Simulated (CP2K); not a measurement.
# UPBE/DZVP-MOLOPT-SR-GTH (core potential) run of SiClOF2 (SMILES [O][Si](F)(F)Cl), part 2 of 2

CP2K 2026.2. Earlier steps stand in the parts before.

## Step 3: The quartet at the same level

Contents of run.inp:

```
&GLOBAL
 PROJECT_NAME run
 RUN_TYPE ENERGY
 PRINT_LEVEL MEDIUM
&END GLOBAL

&FORCE_EVAL
 METHOD QS
 &DFT
  BASIS_SET_FILE_NAME BASIS_MOLOPT
  POTENTIAL_FILE_NAME GTH_POTENTIALS
  MULTIPLICITY 4
  LSD T
  &QS
   METHOD GPW
   EPS_DEFAULT 1.0E-10
  &END QS
  &MGRID
   CUTOFF 400
   REL_CUTOFF 50
   NGRIDS 4
  &END MGRID
  &POISSON
   PERIODIC NONE
   POISSON_SOLVER MULTIPOLE
  &END POISSON
  &SCF
   SCF_GUESS ATOMIC
   EPS_SCF 1.0E-05
   MAX_SCF 40
   &OT
    MINIMIZER DIIS
    PRECONDITIONER FULL_ALL
   &END OT
   &OUTER_SCF
    EPS_SCF 1.0E-05
    MAX_SCF 2
   &END OUTER_SCF
  &END SCF
  &XC
   &XC_FUNCTIONAL PBE
   &END XC_FUNCTIONAL
  &END XC
  &PRINT
   &MOMENTS
    PERIODIC F
    REFERENCE COM
    MAX_MOMENT 1
   &END MOMENTS
   &MO_CUBES
    NLUMO 2
    NHOMO -1
    WRITE_CUBE F
   &END MO_CUBES
   &HIRSHFELD OFF
   &END HIRSHFELD
  &END PRINT
 &END DFT
 &SUBSYS
  &CELL
   ABC 9.6 9.9 9.4
   PERIODIC NONE
  &END CELL
  &COORD
   UNIT bohr
   O     -0.3271116     0.0920297     3.0658917
   Si     0.1341706    -0.1742327     0.0105825
   F     -0.7078914    -2.8219280    -1.0255544
   F      2.9889798     0.1405956    -0.7254659
   Cl    -1.9938500     2.6242627    -1.4036886
  &END COORD
  &TOPOLOGY
   &CENTER_COORDINATES
   &END CENTER_COORDINATES
  &END TOPOLOGY
  &KIND O
   BASIS_SET DZVP-MOLOPT-SR-GTH-q6
   POTENTIAL GTH-PBE-q6
  &END KIND
  &KIND Si
   BASIS_SET DZVP-MOLOPT-SR-GTH-q4
   POTENTIAL GTH-PBE-q4
  &END KIND
  &KIND F
   BASIS_SET DZVP-MOLOPT-SR-GTH-q7
   POTENTIAL GTH-PBE-q7
  &END KIND
  &KIND Cl
   BASIS_SET DZVP-MOLOPT-SR-GTH-q7
   POTENTIAL GTH-PBE-q7
  &END KIND
 &END SUBSYS
&END FORCE_EVAL
```

Started as:

```
$ OMP_NUM_THREADS=1 cp2k.psmp run.inp > run.out
```

Log:

```text
CP2K| version string:                                       CP2K version 2026.2
 CP2K| Input file name                                                   run.inp

 GLOBAL| Basis set file name                                        BASIS_MOLOPT
 GLOBAL| Potential file name                                      GTH_POTENTIALS
 GLOBAL| Coordinate file name                                      __STD_INPUT__
 GLOBAL| Method name                                                        CP2K
 GLOBAL| Project name                                                        run
 GLOBAL| Run type                                                         ENERGY
 GLOBAL| FFT library                                                       FFTW3
 GLOBAL| Diagonalization library                                       ScaLAPACK
 GLOBAL| Global print level                                               MEDIUM
 GLOBAL| Total number of message passing processes                             1
 GLOBAL| Number of threads for this process                                    1
 GLOBAL| CPU model name                                                  UNKNOWN

 CELL| Volume [angstrom^3]:                                           893.376000
 CELL| Vector a [angstrom]:       9.600     0.000     0.000   |a| =     9.600000
 CELL| Vector b [angstrom]:       0.000     9.900     0.000   |b| =     9.900000
 CELL| Vector c [angstrom]:       0.000     0.000     9.400   |c| =     9.400000
 CELL| Angle (b,c), alpha [degree]:                                    90.000000
 CELL| Angle (a,c), beta  [degree]:                                    90.000000
 CELL| Angle (a,b), gamma [degree]:                                    90.000000
 CELL| Numerically orthorhombic:                                             YES
 CELL| Periodicity                                                          NONE

 GENERATE|  Preliminary Number of Bonds generated:                             0
 GENERATE|  Achieved consistency in connectivity generation.

 PW_GRID| Information for grid number                                          1
 PW_GRID| Cutoff [a.u.]                                                     32.5
 PW_GRID| spherical cutoff:                                                   NO
 PW_GRID|   Bounds   1              0      49                Points:          50
 PW_GRID|   Bounds   2              0      49                Points:          50
 PW_GRID|   Bounds   3              0      49                Points:          50
 PW_GRID| Volume element (a.u.^3)  0.4823E-01     Volume (a.u.^3)      6028.8002
 PW_GRID| Grid span                                                    HALFSPACE

 DFT| Spin unrestricted (spin-polarized) Kohn-Sham calculation               UKS
 DFT| Multiplicity                                                             4
 DFT| Number of spin states                                                    2
 DFT| Charge                                                                   0
 DFT| Self-interaction correction (SIC)                                       NO
 DFT| Cutoffs: density                                              1.000000E-10
 DFT|          gradient                                             1.000000E-10
 DFT|          tau                                                  1.000000E-10
 DFT|          cutoff_smoothing_range                               0.000000E+00
 DFT| XC density smoothing                                                  NONE
 DFT| XC derivatives                                                          PW

 FUNCTIONAL| PBE:

 QS| Method:                                                                 GPW
 QS| Density plane wave grid type                        NON-SPHERICAL FULLSPACE
 QS| Number of grid levels:                                                    4
 QS| Density cutoff [a.u.]:                                                200.0
 QS| Multi grid cutoff [a.u.]: 1) grid level                               200.0
 QS|                           2) grid level                                66.7
 QS|                           3) grid level                                22.2
 QS|                           4) grid level                                 7.4
 QS| Grid level progression factor:                                          3.0
 QS| Relative density cutoff [a.u.]:                                        25.0
 QS| Interaction thresholds: eps_pgf_orb:                                1.0E-05
 QS|                         eps_filter_matrix:                          0.0E+00
 QS|                         eps_core_charge:                            1.0E-12
 QS|                         eps_rho_gspace:                             1.0E-10
 QS|                         eps_rho_rspace:                             1.0E-10
 QS|                         eps_gvg_rspace:                             1.0E-05
 QS|                         eps_ppl:                                    1.0E-02
 QS|                         eps_ppnl:                                   1.0E-07

 ATOMIC KIND INFORMATION

  1. Atomic kind: O                                     Number of atoms:       1

     Orbital Basis Set                                     DZVP-MOLOPT-SR-GTH-q6

       Number of orbital shell sets:                                           1
       Number of orbital shells:                                               5
       Number of primitive Cartesian functions:                                5
[... 174 lines left out ...]
                  Iteration          Convergence                     Energy [au]
[... 11 lines left out ...]
                                     Kinetic Energy ::           11.754765134683
[... 3 lines left out ...]
                                          XC Energy ::           -3.157392363346
[... 2 lines left out ...]
                       Local Pseudopotential Energy ::          -39.220419683052
[... 29 lines left out ...]
 Energy components [Hartree]           Total Energy ::           -3.661911568709
[... 2 lines left out ...]
                                   Potential Energy ::           -5.071648034121
[... 3 lines left out ...]
                                     Coulomb Energy ::            3.020806806821
[... 2 lines left out ...]
                    Nonlocal Pseudopotential Energy ::            0.862981140786
[... 30 lines left out ...]
                                        Band Energy ::           -4.144744434921
[... 3 lines left out ...]
                                        Core Energy ::          -40.734808518017
[... 2 lines left out ...]
                       Total Pseudopotential Energy ::          -59.535269785357
[... 23 lines left out ...]
                  Iteration          Convergence                     Energy [au]
[... 8 lines left out ...]
                                     Kinetic Energy ::            5.562225175686
[... 3 lines left out ...]
                                          XC Energy ::           -2.747191819716
[... 2 lines left out ...]
                       Local Pseudopotential Energy ::          -33.433657643170
[... 51 lines left out ...]
  Decoupling Energy:                                               0.0075052662
[... 5 lines left out ...]
  Decoupling Energy:                                               0.0002384544
[... 5 lines left out ...]
  Decoupling Energy:                                               0.0003160783
[... 5 lines left out ...]
  Decoupling Energy:                                               0.0003460863
[... 5 lines left out ...]
  Decoupling Energy:                                               0.0003172621
[... 5 lines left out ...]
  Decoupling Energy:                                               0.0003014476
[... 5 lines left out ...]
  Decoupling Energy:                                               0.0003059691
[... 5 lines left out ...]
  Decoupling Energy:                                               0.0003086135
[... 5 lines left out ...]
  Decoupling Energy:                                               0.0003094046
[... 5 lines left out ...]
  Decoupling Energy:                                               0.0002999181
[... 5 lines left out ...]
  Decoupling Energy:                                               0.0002995984
[... 5 lines left out ...]
  Decoupling Energy:                                               0.0003018006
[... 5 lines left out ...]
  Decoupling Energy:                                               0.0003032579
[... 5 lines left out ...]
  Decoupling Energy:                                               0.0003035099
[... 13 lines left out ...]
  Exchange-correlation energy:                                -17.01850128994539
[... 16 lines left out ...]
  Step     Update method      Time    Convergence         Total energy    Change
[... 5 lines left out ...]
  Decoupling Energy:                                               0.0003032196
[... 5 lines left out ...]
  Decoupling Energy:                                               0.0003040810
[... 1 line left out ...]
  Decoupling Energy:                                               0.0003041911
     7 OT DIIS     0.15E+00    1.8     0.00001712       -83.2276998672 -1.32E-06
  Decoupling Energy:                                               0.0003040739
     8 OT DIIS     0.15E+00    1.8     0.00001071       -83.2277003927 -5.26E-07
  Decoupling Energy:                                               0.0003040577
     9 OT DIIS     0.15E+00    1.9     0.00000829       -83.2277005094 -1.17E-07

  *** SCF run converged in     9 steps ***

  Electronic density on regular grids:        -31.0000002307       -0.0000002307
  Core density on regular grids:               30.9999999984       -0.0000000016
  Total charge density on r-space grids:       -0.0000002323
  Total charge density g-space grids:          -0.0000002323

  Overlap energy of the core charge distribution:               0.00000003428599
  Self energy of the core charge distribution:               -214.12283274923155
  Core Hamiltonian energy:                                     58.74871908429826
  Hartree energy:                                              89.16388194272496
  Exchange-correlation energy:                                -17.01746882148601

  Total energy:                                               -83.22770050940835

  outer SCF iter =    2 RMS gradient =   0.83E-05 energy =        -83.2277005094
  outer SCF loop converged in   2 iterations or   49 steps

  Integrated spin density:                                          3.0000000088
  Integrated absolute spin density:                                 3.0134878461
  Ideal and single determinant S**2 :                    3.750000       3.757381

 !-----------------------------------------------------------------------------!
                     Mulliken Population Analysis

 #  Atom  Element  Kind  Atomic population (alpha,beta) Net charge  Spin moment
       1     O        1         3.672240     2.390696    -0.062936     1.281545
       2     Si       2         2.219208     1.451133     0.329658     0.768075
       3     F        3         3.632178     3.587153    -0.219331     0.045026
       4     F        3         3.632001     3.586875    -0.218877     0.045126
       5     Cl       4         3.844372     2.984143     0.171485     0.860229
 # Total charge and spin       17.000000    14.000000     0.000000     3.000000

 !-----------------------------------------------------------------------------!

 ELECTRIC/MAGNETIC MOMENTS
  Reference Point [Bohr]              8.32794812      9.78203691      7.76404129
  Charges
    Electronic=    -31.00000000    Core=    31.00000000    Total=     0.00000000
  Dipoles are based on the traditional operator.
  Dipole moment [Debye]
    X= -0.8632162E+00 Y=  0.1023279E+01 Z=  0.5409390E+00  Total=      1.4439033

  Eigenvalues of the occupied subspace spin            1
 ---------------------------------------------
      -1.12172518     -1.10162568     -0.99845892     -0.82922309
      -0.52586156     -0.46773787     -0.46100771     -0.44781658
      -0.43017574     -0.41285060     -0.39733241     -0.39148657
      -0.38455302     -0.37223172     -0.36412749     -0.34706552
      -0.00565269
 Fermi Energy [eV] :   -0.153817

  Eigenvalues of the occupied subspace spin            2
 ---------------------------------------------
      -1.11154604     -1.09220681     -0.92048692     -0.79258176
      -0.50370882     -0.44258180     -0.43411065     -0.42422565
      -0.39110092     -0.38385469     -0.37257424     -0.36625829
      -0.34621082     -0.32972708
 Fermi Energy [eV] :   -8.972330

  Using OT eigensolver for additional unoccupied orbitals spin            1
  Lowest Eigenvalues of the unoccupied subspace spin            1
 -----------------------------------------------------
 OT| Eigensolver reached convergence in 147 iterations
       0.02324293      0.03915142

  Using OT eigensolver for additional unoccupied orbitals spin            2
  Lowest Eigenvalues of the unoccupied subspace spin            2
 -----------------------------------------------------
 OT| Eigensolver reached convergence in 83 iterations
      -0.30555054     -0.30540856

 HOMO - LUMO gap [eV] :    0.786290
 HOMO - LUMO gap [eV] :    0.657877

 ENERGY| Total FORCE_EVAL ( QS ) energy [hartree]            -83.227700509408351

 MEMORY| Estimated peak process memory [MiB]                                 945

 -------------------------------------------------------------------------------
 ----                             MULTIGRID INFO                            ----
 -------------------------------------------------------------------------------
 count for grid        1:          16012          cutoff [a.u.]          200.00
 count for grid        2:          10290          cutoff [a.u.]           66.67
 count for grid        3:           5933          cutoff [a.u.]           22.22
 count for grid        4:            805          cutoff [a.u.]            7.41
 total gridlevel count  :          33040

 -------------------------------------------------------------------------------
 -                                                                             -
 -                                T I M I N G                                  -
 -                                                                             -
 -------------------------------------------------------------------------------
 SUBROUTINE                       CALLS  ASD         SELF TIME        TOTAL TIME
                                MAXIMUM       AVERAGE  MAXIMUM  AVERAGE  MAXIMUM
 CP2K                                 1  1.0    0.110    0.110   92.398   92.398
 qs_energies                          1  2.0    0.000    0.000   91.873   91.873
 scf_env_do_scf                       1  3.0    0.000    0.000   90.362   90.362
 scf_env_do_scf_inner_loop           49  4.0    0.004    0.004   87.102   87.102
 qs_ks_update_qs_env                 51  5.0    0.000    0.000   75.774   75.774
 rebuild_ks_matrix                   49  6.0    0.000    0.000   75.770   75.770
 qs_ks_build_kohn_sham_matrix        49  7.0    0.007    0.007   75.770   75.770
 qs_vxc_create                       49  8.0    0.001    0.001   61.891   61.891
 xc_vxc_pw_create                    49  9.0    0.891    0.891   61.890   61.890
 fft_wrap_pw1pw2                   1628 10.4    0.031    0.031   56.115   56.115
 fft_wrap_pw1pw2_200               1034 11.9    0.317    0.317   53.824   53.824
 xc_rho_set_and_dset_create          49 10.0    0.860    0.860   34.856   34.856
 xc_pw_derive                       588 11.0    0.007    0.007   34.005   34.005
 fft3d_s                           1629 12.4   32.223   32.223   32.235   32.235
 xc_pw_divergence                    98 10.0    0.003    0.003   25.524   25.524
 -------------------------------------------------------------------------------

 -------------------------------------------------------------------------------
```

Wall time 93 s (1 thread of Arm Neoverse V1, shared host); peak memory 0.92 GiB.

## Step 4: What came out

What follows sums up all 2 parts.

Level: UPBE/DZVP-MOLOPT-SR-GTH (core potential).

| quantity | value |
| --- | --- |
| doublet: total energy | -83.53185 Eh |
| doublet: dipole moment | 1.28 D |
| doublet: HOMO energy (highest over α and β) | -8.30 eV |
| doublet: LUMO energy (lowest over α and β) | -7.21 eV |
| doublet: ⟨S²⟩ | 0.753 |
| quartet: total energy | -83.22770 Eh |
| quartet: dipole moment | 1.44 D |
| quartet: HOMO energy (highest over α and β) | -0.15 eV |
| quartet: ⟨S²⟩ | 3.757 |
| vertical energy of the quartet above the doublet | 8.276 eV |

**Reading.** At this shape the quartet lies 8.28 eV (191 kcal/mol) above the doublet.
